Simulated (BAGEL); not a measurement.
# singlet [CH4AlO2]+: a chain of runs

Aim: the energy (singlet [CH4AlO2]+, HF/def2-SVP), then the energy (doublet CH4AlO2, NEVPT2(3,3)/def2-SVP), then the energy (doublet CH4AlO2, CASPT2(3,3)/def2-SVP) of CH4AlO2. 

Program for the calculation: BAGEL 1.2.2.

## 1. The structure to begin with

The species is [CH4AlO2]+ (8 atoms), meant as a singlet with charge +1. SMILES of the parent species: `C[O][Al][OH]`. One bond was lengthened or shortened from a relaxed shape. That shape belongs to the parent species and isn't relaxed for this state.

Bond lengths: C1–O2 1.394 Å, O2–Al3 1.683 Å, Al3–O4 1.701 Å, C1–H5 1.097 Å, C1–H6 1.095 Å, C1–H7 0.931 Å, O4–H8 0.956 Å. Angles: C1–O2–Al3 139.7°, O2–Al3–O4 116.5°, O2–C1–H5 112.7°, O2–C1–H6 110.1°, O2–C1–H7 110.0°, Al3–O4–H8 121.5°, H5–C1–H6 108.0°, H5–C1–H7 108.0°, H6–C1–H7 107.9°.

## 2. The energy at HF/def2-SVP (density fitting with svp-jkfit) (run 1)

File input.json:

```json
{ "bagel": [

{
  "title": "molecule",
  "basis": "svp",
  "df_basis": "svp-jkfit",
  "angstrom": "true",
  "geometry": [
    { "atom": "C", "xyz": [    0.409284,    1.456732,   -0.598297 ] },
    { "atom": "O", "xyz": [    0.080784,    0.373332,    0.215903 ] },
    { "atom": "Al", "xyz": [    0.053984,   -1.308768,    0.164603 ] },
    { "atom": "O", "xyz": [   -0.485316,   -2.101068,    1.569503 ] },
    { "atom": "H", "xyz": [    0.777784,    1.149132,   -1.584297 ] },
    { "atom": "H", "xyz": [   -0.468816,    2.093232,   -0.749197 ] },
    { "atom": "H", "xyz": [    1.070000,    1.971500,   -0.192500 ] },
    { "atom": "H", "xyz": [   -0.529716,   -3.055168,    1.619803 ] }
  ]
},
{
  "title": "hf",
  "charge": 1
},
{
  "title": "print",
  "file": "orbitals.molden",
  "orbitals": "true"
}

]}
```

The run is started by

```bash
$ BAGEL_NUM_THREADS=1 BAGEL input.json > input.out
```

Log:

```text
* using 1 threads per process

  ===============================================================
  ===============================================================

  *** Geometry ***

  { "atom" : "C", "xyz" : [      0.773435,      2.752825,     -1.130617 ] },
  { "atom" : "O", "xyz" : [      0.152660,      0.705495,      0.407998 ] },
  { "atom" : "Al", "xyz" : [      0.102015,     -2.473213,      0.311055 ] },
  { "atom" : "O", "xyz" : [     -0.917114,     -3.970443,      2.965931 ] },
  { "atom" : "H", "xyz" : [      1.469799,      2.171545,     -2.993887 ] },
  { "atom" : "H", "xyz" : [     -0.885934,      3.955635,     -1.415777 ] },
  { "atom" : "H", "xyz" : [      2.022007,      3.725595,     -0.363772 ] },
  { "atom" : "H", "xyz" : [     -1.001018,     -5.773431,      3.060984 ] },

  Number of auxiliary basis functions:      429

  Since a DF basis is specified, we compute 2- and 3-index integrals:
    o Being stored without compression. Storage requirement is 0.022 GB

  Number of basis functions:       80
  Number of electrons      :       39

    * METHOD: MOLECULE                             0.17

  *** RHF ***

  === Nuclear Repulsion ===
   149.9561944034

      * DIIS with orbital gradients will be used.

  === RHF iteration (svp) ===
      0       -431.08020768          0.02392632           0.05
      1       -431.21335152          0.01956143           0.04
      2       -431.36093096          0.00148582           0.04
      3       -431.36230414          0.00039738           0.04
      4       -431.36238724          0.00012265           0.04
      5       -431.36239756          0.00005456           0.04
      6       -431.36239956          0.00002134           0.04
      7       -431.36240035          0.00000835           0.04
      8       -431.36240048          0.00000330           0.04
      9       -431.36240049          0.00000208           0.04
     10       -431.36240050          0.00000060           0.04
     11       -431.36240050          0.00000026           0.04
     12       -431.36240050          0.00000010           0.04
     13       -431.36240050          0.00000004           0.04
     14       -431.36240050          0.00000002           0.04
     15       -431.36240050          0.00000001           0.04
    * SCF iteration converged.

    * Permanent dipole moment:
           (   -0.649006,     2.094081,     1.884635) a.u.

    * METHOD: HF                                   0.82

    * METHOD: PRINT                                0.02

  ===============================================================
```

Run time: 1.1 s. Hardware: 1 thread of Arm Neoverse V1, shared host; peak memory 0.1 GiB.

## 3. Doublet neutral CH4AlO2: the energy at NEVPT2(3,3)/def2-SVP (density fitting with svp-jkfit) (run 2)

File input.json:

```json
{ "bagel": [

{
  "title": "molecule",
  "basis": "svp",
  "df_basis": "svp-jkfit",
  "angstrom": true,
  "geometry": [
    { "atom": "C", "xyz": [       0.409284,       1.456732,      -0.598297 ] },
    { "atom": "O", "xyz": [       0.080784,       0.373332,       0.215903 ] },
    { "atom": "Al", "xyz": [       0.053984,      -1.308768,       0.164603 ] },
    { "atom": "O", "xyz": [      -0.485316,      -2.101068,       1.569503 ] },
    { "atom": "H", "xyz": [       0.777784,       1.149132,      -1.584297 ] },
    { "atom": "H", "xyz": [      -0.468816,       2.093232,      -0.749197 ] },
    { "atom": "H", "xyz": [       1.070000,       1.971500,      -0.192500 ] },
    { "atom": "H", "xyz": [      -0.529716,      -3.055168,       1.619803 ] }
  ]
},

{
  "title": "hf",
  "charge": 1
},

{
  "title": "casscf",
  "nstate": 1,
  "nact": 3,
  "nclosed": 18,
  "nspin": 1,
  "active": [14, 20, 28],
  "maxiter": 200,
  "natocc": true
},

{
  "title": "nevpt2",
  "nstate": 1,
  "nact": 3,
  "nclosed": 18,
  "nspin": 1,
  "active": [14, 20, 28],
  "maxiter": 200,
  "natocc": true,
  "ncore": 8
},

{
  "title": "print",
  "file": "orbitals.molden",
  "orbitals": true
}

]}
```

The run is started by

```bash
$ BAGEL_NUM_THREADS=1 BAGEL input.json > input.out
```

Log:

```text
* using 1 threads per process

  ===============================================================
  ===============================================================

  *** Geometry ***

  { "atom" : "C", "xyz" : [      0.773435,      2.752825,     -1.130617 ] },
  { "atom" : "O", "xyz" : [      0.152660,      0.705495,      0.407998 ] },
  { "atom" : "Al", "xyz" : [      0.102015,     -2.473213,      0.311055 ] },
[... 4 lines of this table left out ...]
  { "atom" : "H", "xyz" : [     -1.001018,     -5.773431,      3.060984 ] },

  Number of auxiliary basis functions:      429

  Since a DF basis is specified, we compute 2- and 3-index integrals:
    o Being stored without compression. Storage requirement is 0.022 GB

  Number of basis functions:       80
  Number of electrons      :       39

    * METHOD: MOLECULE                             0.17

  *** RHF ***

  === Nuclear Repulsion ===
   149.9561944034

      * DIIS with orbital gradients will be used.

  === RHF iteration (svp) ===
      0       -431.08020768          0.02392632           0.04
      1       -431.21335152          0.01956143           0.04
      2       -431.36093096          0.00148582           0.04
[... 12 lines of this table left out ...]
     15       -431.36240050          0.00000001           0.04
    * SCF iteration converged.

    * Permanent dipole moment:
           (   -0.649006,     2.094081,     1.884635) a.u.

    * METHOD: HF                                   0.81

  ---------------------------
      CASSCF calculation
  ---------------------------

    ==== Active orbitals : =====
         Orbital 14
         Orbital 20
         Orbital 28
    ============================

    * nstate   :      1
    * nclosed  :     18
    * nact     :      3
    * nvirt    :     59
  === CASSCF iteration (svp) ===

    * Using the second-order algorithm

      0  0      -431.63192416     1.12e-02      0.02

      1  0      -431.65346159     6.09e-04      0.26
[... 21 lines of this table left out ...]
     12  0      -431.66511934     5.74e-09      0.23

    * Second-order optimization converged. *

     guess   0:   closed 1..                  open .1.

  === FCI iteration ===

      0  0      -431.65293864     5.61e-02      0.00
      1  0      -431.66511770     4.99e-04      0.00
      2  0      -431.66511933     2.88e-05      0.00
      3  0      -431.66511934     2.63e-07      0.00
      4  0      -431.66511934     1.18e-08      0.00
      5  0 *    -431.66511934     1.34e-12      0.00

     * ci vector, state   0, <S^2> = 0.7500
       2a.    -0.9973946031
       .a2    -0.0721306289

    * METHOD: CASSCF                               3.39

    * freezing 8 orbitals

  === DF-NEVPT2 calculation ===

    * 3-index integral transformation done
    * assembly done

      NEVPT2 correlation energy:   -0.5414016493      0.16

          (+0)     -0.4698772215
          (+0)'    -0.0138309412
          (+1)     -0.0126081053
          (+1)'    -0.0000230357
          (+2)     -0.0000960963
          (-1)     -0.0340720368
          (-1)'    -0.0000594704
          (-2)     -0.0108347422

      NEVPT2 total energy:       -432.2065209861

    * METHOD: NEVPT2                               0.26

    * METHOD: PRINT                                0.02

  ===============================================================
```

Run time: 4.8 s. Hardware: 1 thread of Arm Neoverse V1, shared host; peak memory 0.14 GiB.

## 4. Doublet neutral CH4AlO2: the energy at CASPT2(3,3)/def2-SVP (density fitting with svp-jkfit) (run 3)

File caspt2.json:

```json
{ "bagel" : [

{
  "title" : "molecule",
  "basis" : "svp",
  "df_basis" : "svp-jkfit",
  "angstrom" : "true",
  "geometry" : [
    { "atom" : "C", "xyz" : [       0.409284,       1.456732,      -0.598297 ] },
    { "atom" : "O", "xyz" : [       0.080784,       0.373332,       0.215903 ] },
    { "atom" : "Al", "xyz" : [       0.053984,      -1.308768,       0.164603 ] },
    { "atom" : "O", "xyz" : [      -0.485316,      -2.101068,       1.569503 ] },
    { "atom" : "H", "xyz" : [       0.777784,       1.149132,      -1.584297 ] },
    { "atom" : "H", "xyz" : [      -0.468816,       2.093232,      -0.749197 ] },
    { "atom" : "H", "xyz" : [       1.070000,       1.971500,      -0.192500 ] },
    { "atom" : "H", "xyz" : [      -0.529716,      -3.055168,       1.619803 ] }
  ]
},

{ "title" : "hf", "charge" : 1 },

{ "title" : "casscf", "nstate" : 1, "nact" : 3, "nclosed" : 18, "nspin" : 1, "active" : [14, 20, 28], "maxiter" : 200, "natocc" : "true" },

{ "title" : "print", "file" : "orbitals.molden", "orbitals" : "true" },

{ "title" : "smith", "method" : "caspt2", "ms" : "true", "xms" : "true", "sssr" : "true", "shift" : 0.2, "shift_imag" : "true", "ncore" : 8 }

]}
```

The run is started by

```bash
$ BAGEL_NUM_THREADS=1 BAGEL caspt2.json > caspt2.out
```

Log:

```text
* using 1 threads per process

  ===============================================================
  ===============================================================

  *** Geometry ***

  { "atom" : "C", "xyz" : [      0.773435,      2.752825,     -1.130617 ] },
  { "atom" : "O", "xyz" : [      0.152660,      0.705495,      0.407998 ] },
  { "atom" : "Al", "xyz" : [      0.102015,     -2.473213,      0.311055 ] },
[... 4 lines of this table left out ...]
  { "atom" : "H", "xyz" : [     -1.001018,     -5.773431,      3.060984 ] },

  Number of auxiliary basis functions:      429

  Since a DF basis is specified, we compute 2- and 3-index integrals:
    o Being stored without compression. Storage requirement is 0.022 GB

  Number of basis functions:       80
  Number of electrons      :       39

    * METHOD: MOLECULE                             0.17

  *** RHF ***

  === Nuclear Repulsion ===
   149.9561944034

      * DIIS with orbital gradients will be used.

[... 6 lines left out ...]
    * SCF iteration converged.
[... 1 line left out ...]
    * Permanent dipole moment:
[... 28 lines left out ...]
    * Second-order optimization converged. *
[... 12 lines left out ...]
     * ci vector, state   0, <S^2> = 0.7500
[... 16 lines left out ...]
    * Zeroth order energy : state  0       -1.4850565447
[... 3 lines left out ...]
      -------------------------------------------  CASPT2 iteration  ---------------------------------------------------
       #      aibj      arbs      arbi      airj      risj      airs      arst      rist         Etot      error   time
      ------------------------------------------------------------------------------------------------------------------

       0  -0.46940  -0.01294  -0.03582  -0.01396  -0.00014  -0.01234  -0.00007  -0.00002   -0.5446903  0.0018688   0.07
       1  -0.46970  -0.01304  -0.03594  -0.01408  -0.00015  -0.01275  -0.00007  -0.00003   -0.5457500  0.0003370   0.06
       2  -0.46973  -0.01304  -0.03594  -0.01408  -0.00015  -0.01276  -0.00007  -0.00003   -0.5457911  0.0000697   0.06
       3  -0.46972  -0.01304  -0.03594  -0.01408  -0.00016  -0.01277  -0.00007  -0.00003   -0.5457926  0.0000157   0.06
       4  -0.46972  -0.01304  -0.03594  -0.01408  -0.00016  -0.01277  -0.00007  -0.00003   -0.5457927  0.0000040   0.07
       5  -0.46972  -0.01304  -0.03594  -0.01408  -0.00016  -0.01277  -0.00007  -0.00003   -0.5457927  0.0000009   0.07

      ------------------------------------------------------------------------------------------------------------------

    * CASPT2 energy : state  0     -432.2130818671
        w/o shift correction       -432.2109120665
        reference weight              0.8649330153

    * METHOD: SMITH                                0.56

  ===============================================================
```

Wall time 5.1 s (1 thread of Arm Neoverse V1, shared host); peak memory 0.17 GiB.

## 5. What came out

| quantity | value |
| --- | --- |
| run 1, HF/def2-SVP: total energy | -431.36240 Eh |
| run 1, HF/def2-SVP: HOMO energy | -17.44 eV |
| run 1, HF/def2-SVP: LUMO energy | -7.32 eV |
| run 1, HF/def2-SVP: HOMO–LUMO gap | 10.12 eV |
| doublet neutral CH4AlO2, run 2: total energy | -432.20652 Eh |
| doublet neutral CH4AlO2, run 3: total energy | -432.21308 Eh |
